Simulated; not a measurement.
Write a Python script for the program, Python API that makes energies of removing a hydrogen of CH3F3Si, SMILES C[Si](F)(F)F. Use (for the species named): PBE0, def2-SVP basis, multiplicity 1.

Contents of `ch3f3si.xyz`:
```text
8

C    -0.75820   -0.22350    0.52990
Si    0.70400    0.14530   -0.47130
F     1.92760   -0.57170    0.20540
F     0.58440   -0.41390   -1.95660
F     0.97210    1.71950   -0.55520
H    -1.01510   -1.23510    0.58240
H    -0.67780    0.20350    1.54320
H    -1.64490    0.31880    0.06630
```

The script, `ch3f3si.py`:
```python
import dft


def single_point(molecule, charge=0, unpaired=0):
    calc = (
        molecule.calculation()
        .basis(gaussian="def2-SVP")
        .functional("pbe0")
        .scf(lower_state_search="off")
    )
    if charge:
        calc = calc.charge(charge)
    if unpaired:
        calc = calc.spin("collinear", total=unpaired)
    return calc.run(threads=1).report["free_energy_ev"]

def without(molecule, index):
    rest = dft.Crystal.molecule()
    for i, site in enumerate(molecule.cartesian_sites):
        if i != index:
            rest = rest.atom(site.symbol, site.position_ang)
    return rest

geometry = dft.Crystal.molecule_from_extxyz("ch3f3si.xyz")

whole = single_point(geometry, 0)
hydrogen = single_point(dft.Crystal.molecule().atom("H", (0, 0, 0)), 0, 1)
print(f"E(molecule) = {whole:.5f} eV, E(H) = {hydrogen:.5f} eV")
for index in [7]:
    radical = single_point(without(geometry, index), 0, 1)
    print(f"H{index}: homolysis {23.060548 * (radical + hydrogen - whole):.1f} kcal/mol")
    anion = single_point(without(geometry, index), -1)
    print(f"H{index}: loss of a proton {23.060548 * (anion - whole):.1f} kcal/mol")
```

`python ch3f3si.py` gives:
```text
E(molecule) = -17097.48069 eV, E(H) = -13.61361 eV
H7: homolysis 111.3 kcal/mol
H7: loss of a proton 404.3 kcal/mol
```

Caveats:
- The settings weren't tested for convergence.
- The geometry is a force-field or estimated start, not a minimum of this method, and the basis set is short of its limit. All parts are taken at fixed geometry, without zero-point energy.
- Anions want diffuse functions, which this basis lacks.
- Wall time of the script: 5.3 s on 1 thread of Arm Neoverse V2 (shared host), peak memory 0.21 GiB.

(Lines on the test bed's own set-up are left out of the output.)
